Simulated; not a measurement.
Born–Oppenheimer molecular dynamics of a periodic cell of 22 atoms, MgH$_{7}$Cl$_{2}$O$_{12}$ (host MgH8Cl2O12, host structure C2/m, one H atom removed). It starts from an unrelaxed structure (largest force component 11.94 eV/Å).

Computed with an electronic-structure code, DFT PBEsol, scalar-relativistic, plane waves, PAW. Settings: cutoff 420 eV, k mesh 2x2x2, fermi-dirac smearing 0.05 eV, no spin polarisation.

```yaml
ensemble: NVT, Nosé–Hoover chain
time_step: 0.5 fs
steps_asked: 90
set_temperature: 1200 K
thermostat: time constant 50 fs, chain length 3
seed: 634673
```

First frame:

```xyz
22
Lattice="5.7401 -4.0008 0.0000 5.7401 4.0008 0.0000 -2.2542 0.0000 5.4917" Properties=species:S:1:pos:R:3
Mg 0.000 0.000 0.000
H 5.881 -1.504 0.664
H 3.345 -1.504 4.827
H 3.345 1.504 4.827
H 5.881 1.504 0.664
H 9.556 -0.792 1.219
H -0.330 0.792 4.272
H 9.556 0.792 1.219
Cl 2.527 0.000 2.161
Cl 6.699 0.000 3.331
O 1.145 0.000 1.761
O 8.081 0.000 3.731
O 3.124 1.167 1.678
O 6.102 1.167 3.813
O 6.102 -1.167 3.813
O 3.124 -1.167 1.678
O 2.555 0.000 3.584
O 6.671 0.000 1.908
O 5.740 -1.990 0.000
O 5.740 1.990 0.000
O 9.817 0.000 1.218
O -0.591 0.000 4.274
```

**Question.** What does the run give?

**Answer.** All steps were run.

```yaml
steps_done: 90
time_covered: 45 fs
mean_temperature_over_the_second_half: 1545 K
spread_of_the_potential_energy_over_the_second_half: 46.0 meV per atom
mean_potential_energy_of_the_second_half_above_the_start: -89.2 meV per atom
```

The conserved energy wandered by up to 8.4 meV per atom (net -4.8 meV per atom), which is poor conservation. The mean temperature of the second half is 29 % above the set value. A run of 0.045 ps of so small a system gives no equilibrium averages. Limits of this set-up: coarse k mesh, odd electron count without spin.

**Question.** What happens to the structure?

**Answer.** Mean squared displacements from the first frame to the last, about the centre of mass: Mg 0.03 Å², H 0.83 Å², Cl 0.08 Å², O 0.13 Å². This is one draw of velocities; another would differ in detail.

**Question.** How do temperature and energy run in time?

**Answer.** 
```tsv
time (fs)	T (K)	potential energy less start (eV)	conserved less start (meV/atom)
0.0	1200	0.000	0.00
1.5	2583	-3.942	-8.43
3.0	2079	-2.496	-4.35
4.5	1034	0.356	-3.06
6.0	1095	0.180	-3.12
7.5	2168	-2.781	-4.67
9.0	2494	-3.756	-7.45
10.5	1469	-0.894	-2.38
12.0	2250	-3.140	-6.53
13.5	1808	-1.948	-4.57
15.0	983	0.287	-3.28
16.5	1064	0.042	-3.33
18.0	1960	-2.462	-4.96
19.5	2015	-2.704	-6.41
21.0	1356	-0.885	-2.98
22.5	1966	-2.669	-6.22
24.0	1497	-1.418	-4.46
25.5	991	-0.066	-3.55
27.0	1226	-0.742	-3.62
28.5	2048	-3.067	-5.17
30.0	2114	-3.322	-4.90
31.5	2025	-3.178	-5.50
33.0	1811	-2.670	-4.88
34.5	1429	-1.708	-4.86
36.0	1067	-0.761	-3.91
37.5	1233	-1.263	-4.01
39.0	1716	-2.680	-5.87
40.5	1432	-1.927	-3.50
42.0	1846	-3.187	-6.45
43.5	1305	-1.747	-4.38
45.0	986	-0.935	-4.77
```

The run took 12 min on 1 thread of Intel(R) Xeon(R) Platinum 8259CL CPU @ 2.50GHz (Skylake/Cascade Lake) (shared host), peak memory 0.69 GiB.
